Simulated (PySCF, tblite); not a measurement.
**C5H9BOS3: geometry, infrared bands and NMR shifts**

Aim: predict the infrared bands and NMR shifts of C5H9BOS3 (`C=CSCO[C@@H]1CSBS1`).

Programs: tblite 0.8.0 and PySCF 2.14.0, with density-fitted response routines of our own. Each step states its level of theory. These are calculated values for one molecule in the gas phase, unless marked as measured. Atoms count from 0, in the outputs and in this text.

## 1. The starting structure

19 atoms, charge 0, multiplicity 1; geometry from: force field or distance geometry start.

Bonds of the start (Å): C0–C1 1.34, C1–S2 1.78, S2–C3 1.82, C3–O4 1.40, O4–C5 1.41, C5–C6 1.51, C6–S7 1.82, S7–B8 1.91, B8–S9 1.90, S9–C5 1.79, C0–H10 1.08, C0–H11 1.08, C1–H12 1.08, C3–H13 1.10, C3–H14 1.11, C5–H15 1.11, C6–H16 1.12, C6–H17 1.11, B8–H18 1.19.

## 2. Optimising the geometry with GFN2-xTB

Job settings and geometry (Å):

```
{"job": {"kind": "relax", "xc": "GFN2-xTB", "basis": "xTB"}, "charge": 0, "multiplicity": 1}
C      3.858000     0.232800    -0.405400
C      2.978500     1.219500    -0.200500
S      1.252400     0.950800     0.118700
C      0.841600    -0.816300     0.294500
O     -0.538100    -0.870600     0.542100
C     -1.269200    -0.315000    -0.526400
C     -2.060300     0.841100     0.041400
S     -3.294600     0.024800     1.097000
B     -3.979900    -1.171700    -0.231000
S     -2.407800    -1.506500    -1.236600
H      3.517300    -0.789700    -0.402300
H      4.881200     0.531400    -0.577100
H      3.325400     2.245600    -0.187600
H      1.139700    -1.412600    -0.585500
H      1.324900    -1.229500     1.209900
H     -0.583800     0.051200    -1.324800
H     -2.607000     1.399100    -0.758100
H     -1.394600     1.501000     0.636500
H     -4.993400    -0.876100    -0.788900
```

The run is started by

```console
OMP_NUM_THREADS=1 python probes_run.py task.json out
```

The driver reads the jobs from task.json and runs them one after another.

Standard output:

```text
step      E/eV     max force
  0    -823.96419    3.179
  1    -824.28512    2.526
  2    -824.62951    1.451
  3    -824.75732    0.950
  4    -824.89252    0.711
  5    -824.95970    0.652
  6    -825.00577    0.517
  7    -825.04998    0.639
  8    -825.10478    0.722
  9    -825.16464    0.749
 10    -825.21887    0.652
 11    -825.26216    0.607
 12    -825.29627    0.527
 13    -825.32347    0.413
 14    -825.34519    0.349
 15    -825.36338    0.306
 16    -825.37917    0.337
 17    -825.39506    0.312
 18    -825.41129    0.324
 19    -825.42681    0.282
 20    -825.43862    0.286
 21    -825.45256    0.323
 22    -825.46272    0.249
 23    -825.46939    0.188
 24    -825.47362    0.165
 25    -825.47733    0.158
 26    -825.48047    0.153
 27    -825.48248    0.108
 28    -825.48355    0.078
 29    -825.48437    0.074
 30    -825.48547    0.083
 31    -825.48661    0.118
 32    -825.48763    0.105
 33    -825.48851    0.080
 34    -825.48954    0.090
 35    -825.49109    0.114
 36    -825.49336    0.175
 37    -825.49577    0.160
 38    -825.49738    0.074
 39    -825.49829    0.076
 40    -825.49901    0.069
 41    -825.49979    0.082
 42    -825.50051    0.069
 43    -825.50105    0.052
 44    -825.50149    0.065
 45    -825.50193    0.065
 46    -825.50237    0.053
 47    -825.50270    0.040
 48    -825.50295    0.040
 49    -825.50321    0.046
 50    -825.50359    0.044
 51    -825.50409    0.058
 52    -825.50467    0.058
 53    -825.50523    0.061
 54    -825.50577    0.075
 55    -825.50631    0.066
 56    -825.50683    0.049
 57    -825.50726    0.042
 58    -825.50761    0.043
 59    -825.50793    0.045
 60    -825.50825    0.047
 61    -825.50860    0.057
 62    -825.50898    0.053
 63    -825.50939    0.053
 64    -825.50983    0.059
 65    -825.51028    0.048
 66    -825.51078    0.057
 67    -825.51139    0.068
 68    -825.51209    0.064
 69    -825.51271    0.052
 70    -825.51314    0.038
 71    -825.51349    0.040
 72    -825.51385    0.042
 73    -825.51421    0.046
 74    -825.51449    0.033
 75    -825.51464    0.029
 76    -825.51476    0.033
 77    -825.51488    0.033
 78    -825.51500    0.022
 79    -825.51507    0.015
 80    -825.51510    0.013
 81    -825.51514    0.019
 82    -825.51520    0.020
 83    -825.51527    0.021
 84    -825.51534    0.022
 85    -825.51542    0.025
 86    -825.51553    0.024
 87    -825.51569    0.035
 88    -825.51590    0.043
 89    -825.51611    0.036
 90    -825.51629    0.037
 91    -825.51645    0.036
 92    -825.51664    0.032
 93    -825.51689    0.042
 94    -825.51717    0.039
 95    -825.51738    0.027
 96    -825.51754    0.026
 97    -825.51767    0.037
 98    -825.51786    0.042
 99    -825.51812    0.039
100    -825.51840    0.041
101    -825.51865    0.037
102    -825.51883    0.037
103    -825.51902    0.031
104    -825.51925    0.032
105    -825.51962    0.043
106    -825.52005    0.050
107    -825.52079    0.078
108    -825.52108    0.116
109    -825.52310    0.130
110    -825.52473    0.105
111    -825.52704    0.155
112    -825.52732    0.235
113    -825.53097    0.099
114    -825.53295    0.131
115    -825.53547    0.108
116    -825.53804    0.074
117    -825.53901    0.121
118    -825.54013    0.062
119    -825.54078    0.042
120    -825.54157    0.046
121    -825.54184    0.038
122    -825.54221    0.040
123    -825.54282    0.052
124    -825.54325    0.056
125    -825.54402    0.067
126    -825.54543    0.087
127    -825.54756    0.109
128    -825.55014    0.126
129    -825.55283    0.142
130    -825.55317    0.174
131    -825.55704    0.148
132    -825.55924    0.133
133    -825.56633    0.125
134    -825.56835    0.108
135    -825.56966    0.115
136    -825.57084    0.104
137    -825.57154    0.089
138    -825.57285    0.095
139    -825.57461    0.079
140    -825.57570    0.076
141    -825.57718    0.061
142    -825.57864    0.067
143    -825.57973    0.079
144    -825.58062    0.085
145    -825.58146    0.081
146    -825.58243    0.124
147    -825.58350    0.106
148    -825.58497    0.072
149    -825.58658    0.076
150    -825.58759    0.079
151    -825.58881    0.078
152    -825.59003    0.065
153    -825.59102    0.068
154    -825.59187    0.088
155    -825.59239    0.063
156    -825.59286    0.048
157    -825.59320    0.044
158    -825.59346    0.032
159    -825.59364    0.026
160    -825.59377    0.025
161    -825.59386    0.023
162    -825.59393    0.018
163    -825.59399    0.015
164    -825.59404    0.015
165    -825.59409    0.014
166    -825.59413    0.013
167    -825.59416    0.012
168    -825.59419    0.014
169    -825.59424    0.021
170    -825.59430    0.021
171    -825.59435    0.016
172    -825.59439    0.017
173    -825.59443    0.021
174    -825.59448    0.027
175    -825.59455    0.034
176    -825.59464    0.031
177    -825.59475    0.027
178    -825.59489    0.037
179    -825.59509    0.048
180    -825.59540    0.058
181    -825.59582    0.086
182    -825.59624    0.075
183    -825.59679    0.058
184    -825.59722    0.057
185    -825.59766    0.038
186    -825.59789    0.038
187    -825.59815    0.042
188    -825.59841    0.057
189    -825.59873    0.085
190    -825.59920    0.084
191    -825.59992    0.054
192    -825.60041    0.056
193    -825.60110    0.068
194    -825.60181    0.063
195    -825.60243    0.102
196    -825.60298    0.078
197    -825.60334    0.062
198    -825.60360    0.039
199    -825.60399    0.045
200    -825.60416    0.042
201    -825.60434    0.024
202    -825.60440    0.016
203    -825.60443    0.014
204    -825.60445    0.017
205    -825.60446    0.012
206    -825.60448    0.009
```

Along the way: (not every step is listed)

| step | energy from step 0 (eV) | largest force (eV/Å) |
| --- | --- | --- |
| 0 | 0.0000 | 3.1789 |
| 1 | -0.3209 | 2.5256 |
| 2 | -0.6653 | 1.4507 |
| 3 | -0.7931 | 0.9502 |
| 4 | -0.9283 | 0.7113 |
| 5 | -0.9955 | 0.6517 |
| 6 | -1.0416 | 0.5167 |
| 7 | -1.0858 | 0.6391 |
| 8 | -1.1406 | 0.7215 |
| 27 | -1.5183 | 0.1076 |
| 46 | -1.5382 | 0.0532 |
| 65 | -1.5461 | 0.0478 |
| 84 | -1.5512 | 0.0222 |
| 103 | -1.5548 | 0.0305 |
| 122 | -1.5780 | 0.0397 |
| 141 | -1.6130 | 0.0612 |
| 160 | -1.6296 | 0.0252 |
| 179 | -1.6309 | 0.0476 |
| 198 | -1.6394 | 0.0390 |
| 201 | -1.6401 | 0.0239 |
| 202 | -1.6402 | 0.0156 |
| 203 | -1.6402 | 0.0136 |
| 204 | -1.6403 | 0.0174 |
| 205 | -1.6403 | 0.0118 |
| 206 | -1.6403 | 0.0088 |

Distances of close pairs at the start and the end, largest changes first:

```csv
bond,before (Å),after (Å),change (Å)
S7–B8,1.914,1.766,-0.148
B8–S9,1.896,1.778,-0.118
C5–S9,1.795,1.862,+0.067
B8–H18,1.194,1.161,-0.033
C6–H16,1.118,1.089,-0.028
C1–S2,1.776,1.750,-0.026
S2–C3,1.823,1.848,+0.025
C3–H14,1.115,1.091,-0.024
```

The end geometry stands in the next job.

## 3. Infrared spectrum with GFN2-xTB

Job settings and geometry (Å):

```
{"job": {"kind": "ir", "xc": "GFN2-xTB", "basis": "xTB"}, "charge": 0, "multiplicity": 1}
C      3.721283    -0.487074    -0.331631
C      3.275542     0.747709    -0.488669
S      1.679344     1.380803    -0.153716
C      0.776242    -0.123745     0.425074
O     -0.544184     0.166142     0.717309
C     -1.350389     0.445646    -0.387507
C     -2.673102     1.001994     0.096743
S     -3.828037    -0.347427     0.561461
B     -3.137906    -1.573510    -0.506636
S     -1.651048    -1.110023    -1.364593
H      3.119731    -1.296610     0.040424
H      4.739816    -0.725794    -0.583845
H      3.905522     1.539892    -0.862904
H      0.864484    -0.880161    -0.364500
H      1.240415    -0.459742     1.352966
H     -0.848827     1.143434    -1.070569
H     -3.157857     1.583745    -0.686488
H     -2.513993     1.619841     0.978701
H     -3.626839    -2.615869    -0.655588
```

Standard output:

```text
mode    cm-1     km/mol
  1      23.0      0.65
  2      35.9      1.55
  3      55.5      1.53
  4      91.6      1.97
  5     130.0      1.67
  6     162.6      0.56
  7     192.5      0.45
  8     235.4     14.96
  9     284.3      2.08
 10     369.9      6.74
 11     394.9      0.57
 12     431.2      0.97
 13     437.2      2.04
 14     557.8      0.44
 15     568.2      7.63
 16     654.2      2.00
 17     665.6     65.29
 18     707.3      6.53
 19     718.7     23.60
 20     732.2     18.41
 21     744.7      8.10
 22     792.4     28.47
 23     832.6      1.61
 24     841.7     15.51
 25     907.4      5.95
 26     973.4    132.30
 27     977.2     14.89
 28     990.8     70.22
 29    1013.9     29.48
 30    1054.6      4.50
 31    1099.2    184.55
 32    1135.9     76.82
 33    1163.5     14.92
 34    1205.1     29.88
 35    1230.4      6.35
 36    1237.5     14.71
 37    1253.0     31.41
 38    1294.8     16.93
 39    1391.0      1.28
 40    1415.9      4.81
 41    1427.6     10.89
 42    1653.6     73.93
 43    2739.3     56.15
 44    2895.2     11.32
 45    2896.3     12.05
 46    2982.8      3.44
 47    2996.6      3.76
 48    3017.5      0.53
 49    3085.9      4.32
 50    3115.8      4.47
 51    3145.1     30.43
```

Which atoms move in the most intense modes:

```csv
cm⁻¹,km/mol,atoms
666,65.3,"H18 75 %, B8 23 %"
973,132.3,"H18 47 %, B8 35 %"
991,70.2,"C5 22 %, O4 15 %, H16 15 %, H17 11 %"
1099,184.6,"O4 44 %, C3 36 %"
1136,76.8,"H17 31 %, H16 26 %, C5 17 %"
1253,31.4,"H12 41 %, H13 24 %, H14 16 %"
1654,73.9,"C0 46 %, C1 45 %"
2739,56.1,H18 92 %
```

## 4. Shielding tensors: PBE0/pcSseg-1

Same as in step 3 but for these lines:

```diff
@@ -1,2 +1,2 @@
-{"job": {"kind": "ir", "xc": "GFN2-xTB", "basis": "xTB"}, "charge": 0, "multiplicity": 1}
+{"job": {"kind": "nmr", "xc": "PBE0", "basis": "pcSseg-1"}, "charge": 0, "multiplicity": 1}
 C      3.721283    -0.487074    -0.331631
```

With the program's defaults for keys left out, this is: GIAO PBE0/pcSseg-1 NMR shielding, non-relativistic, gas phase.

Standard output:

```text
coarse grid: 18056 points
cycle   1  E = -1489.6105108334  dE =  1.479e+00  |g| = 5.774e-01  |ddm| = 4.180e+00
cycle   2  E = -1489.5535568856  dE =  5.695e-02  |g| = 8.066e-01  |ddm| = 1.103e+00
cycle   3  E = -1489.6797611522  dE = -1.262e-01  |g| = 8.798e-02  |ddm| = 6.738e-01
cycle   4  E = -1489.6812052302  dE = -1.444e-03  |g| = 3.883e-02  |ddm| = 1.245e-01
cycle   5  E = -1489.6815434343  dE = -3.382e-04  |g| = 1.290e-02  |ddm| = 4.877e-02
cycle   6  E = -1489.6815845053  dE = -4.107e-05  |g| = 3.388e-03  |ddm| = 1.509e-02
cycle   7  E = -1489.6815868920  dE = -2.387e-06  |g| = 1.170e-03  |ddm| = 3.824e-03
final grid: 162048 points
cycle   8  E = -1489.7579202430  dE = -3.844e-05  |g| = 1.412e-02  |ddm| = 3.778e-02
cycle   9  E = -1489.7578790271  dE =  4.122e-05  |g| = 1.971e-02  |ddm| = 2.677e-02
cycle  10  E = -1489.7579632033  dE = -8.418e-05  |g| = 1.389e-03  |ddm| = 1.654e-02
cycle  11  E = -1489.7579636108  dE = -4.074e-07  |g| = 3.299e-04  |ddm| = 1.496e-03
cycle  12  E = -1489.7579636354  dE = -2.466e-08  |g| = 1.010e-04  |ddm| = 4.130e-04
cycle  13  E = -1489.7579636377  dE = -2.212e-09  |g| = 3.621e-05  |ddm| = 1.195e-04
cycle  14  E = -1489.7579636380  dE = -3.192e-10  |g| = 1.096e-05  |ddm| = 4.517e-05
converged SCF energy = -1489.7579636380

GIAO shielding tensors (ppm)
atom      isotropic    diamagn.    paramagn.     s11        s22        s33       span
  0 C       75.594     255.417    -179.823    -28.980     81.304    174.458    203.438
  1 C       46.674     260.305    -213.631    -63.807     55.769    148.058    211.865
  2 S      475.242    1059.577    -584.335    298.546    444.127    683.052    384.506
  3 C      113.034     249.023    -135.989     75.905    111.298    151.899     75.995
  4 O      250.233     399.104    -148.871    201.995    245.935    302.768    100.772
  5 C       89.898     248.863    -158.965     54.038     99.090    116.567     62.529
  6 C      137.203     250.223    -113.020    102.080    148.292    161.236     59.156
  7 S      396.484    1056.097    -659.614    258.726    353.858    576.867    318.141
  8 B       42.313     197.384    -155.071     -6.623     19.103    114.459    121.083
  9 S      352.618    1058.515    -705.896    239.512    368.359    449.983    210.471
 10 H       27.030      32.934      -5.904     23.799     24.764     32.526      8.727
 11 H       26.377      26.269       0.108     23.657     24.868     30.605      6.948
 12 H       25.402      28.441      -3.038     22.257     24.990     28.959      6.702
 13 H       26.476      32.978      -6.502     20.127     28.630     30.670     10.543
 14 H       26.663      31.695      -5.031     20.895     27.722     31.373     10.478
 15 H       25.624      32.542      -6.919     20.989     26.133     29.749      8.761
 16 H       28.457      29.277      -0.820     22.007     27.655     35.709     13.702
 17 H       28.091      30.506      -2.416     22.208     27.717     34.347     12.139
 18 H       24.982      28.051      -3.068     24.591     24.913     25.443      0.852
```

Wall time 2.3 min (1 thread of Intel Xeon at 2.50GHz, shared host); peak memory 0.99 GiB.

Shifts follow as δ = σ(reference) − σ, with reference shieldings (ppm) from runs at the same level and on the same kind of geometry: 1H TMS 31.72, 13C TMS 186.9, 17O H2O 336.1, 11B BF3·OEt2 100.1, 33S CS2 504. The references are single molecules in the gas phase, so shifts against H2O, NH3, PH3, H3PO4 or CFCl3 are not on the usual liquid scales and can be off by tens of ppm.

```
atoms                                              environment  σ (ppm)  δ (ppm)  δ scaled to CDCl3
   C1                                                alkene CH     46.7    140.3              130.6
   C0                                     terminal =CH2 carbon     75.6    111.3              106.7
   C5                                 sp3 CH bonded to O and S     89.9     97.0               88.4
   C3                                sp3 CH2 bonded to O and S    113.0     73.9               65.8
   C6                                      sp3 CH2 bonded to S    137.2     49.7               42.2
  H18  hydrogen on a boron bonded to 2 S, in a 5-membered ring    24.98     6.73                  –
  H12                                 hydrogen on an alkene CH    25.40     6.31               6.06
  H15                  hydrogen on an sp3 CH bonded to O and S    25.62     6.09               5.85
  H11                       hydrogen on a terminal =CH2 carbon    26.38     5.34               5.14
  H13                 hydrogen on an sp3 CH2 bonded to O and S    26.48     5.24               5.05
  H14                 hydrogen on an sp3 CH2 bonded to O and S    26.66     5.05               4.87
  H10                       hydrogen on a terminal =CH2 carbon    27.03     4.69               4.52
  H17                       hydrogen on an sp3 CH2 bonded to S    28.09     3.63               3.52
  H16                       hydrogen on an sp3 CH2 bonded to S    28.46     3.26               3.18
   S9              sulfur bonded to C, B, in a 5-membered ring      353      151                  –
   S7              sulfur bonded to C, B, in a 5-membered ring      396      107                  –
   S2                                           sulfide sulfur      475       28                  –
   O4                                             ether oxygen    250.2     85.8                  –
   B8             boron bonded to 2 S, H, in a 5-membered ring     42.3     57.8                  –
```

The scaled column applies a straight-line fit of computed shieldings to shifts measured in CDCl3, with any fitted terms for Cl, Br or S neighbours (root-mean-square error 0.16 ppm for H, 1.9 ppm for C).

The run also stored atomic charges by several schemes (e):

```csv
atoms,Mulliken,IAO,Hirshfeld,ESP fit
C0,-0.18,-0.36,-0.12,-0.40
C1,-0.31,-0.25,-0.06,-0.16
S2,0.03,0.12,0.01,-0.16
C3,-0.03,-0.13,0.00,0.01
O4,-0.44,-0.35,-0.12,-0.31
C5,-0.12,0.01,0.04,0.26
C6,-0.24,-0.35,-0.07,-0.24
S7,-0.10,0.13,-0.01,-0.16
B8,0.13,-0.24,0.03,0.10
S9,-0.10,0.07,-0.02,-0.22
```

Mayer bond orders: C0–C1 1.89, C1–S2 1.08, S2–C3 0.96, C3–O4 0.95, O4–C5 0.90, C5–C6 1.01, C6–S7 0.99, S7–B8 1.22, B8–S9 1.14, S9–C5 1.03.

Ring of atoms C5, C6, S7, B8, S9: NICS(0) -6.1, NICS(1) -4.5, NICS(1)zz -3.9 ppm (means of both faces).

## 5. Results

| quantity | value |
| --- | --- |
| strongest single infrared mode (GFN2-xTB) | 1099 cm⁻¹, 185 km/mol |
| zero-point energy (GFN2-xTB) | 84.3 kcal/mol |
| 13C shifts against TMS (PBE0/pcSseg-1) | 140.3, 111.3, 97.0, 73.9, 49.7 ppm |
| 1H shifts against TMS (PBE0/pcSseg-1) | 6.73, 6.31, 6.09, 5.34, 5.24, 5.05, 4.69, 3.63, 3.26 ppm |
| 33S shifts against CS2 (PBE0/pcSseg-1) | 151, 107, 28 ppm |
| 17O shifts against H2O (PBE0/pcSseg-1) | 85.8 ppm |
| 11B shifts against BF3·OEt2 (PBE0/pcSseg-1) | 57.8 ppm |

What this shows: Relaxing lowered the energy by 1.640 eV in 206 steps; the close pair that moved most is S7–B8, from 1.914 to 1.766 Å. No mode is imaginary among the 51: a minimum at this level. The strongest single mode, at 1099 cm⁻¹, moves mainly O4 and C3. GFN2-xTB is a fitted tight-binding method: band positions and strengths are rough. Its intensities can rank the bands wrongly. The most deshielded carbon is C1 (alkene CH), at 140.3 ppm: an sp2 carbon of a C=C bond. At PBE0/pcSseg-1: The widest tensor belongs to S2: span 385 ppm, with a paramagnetic part of -584 ppm.
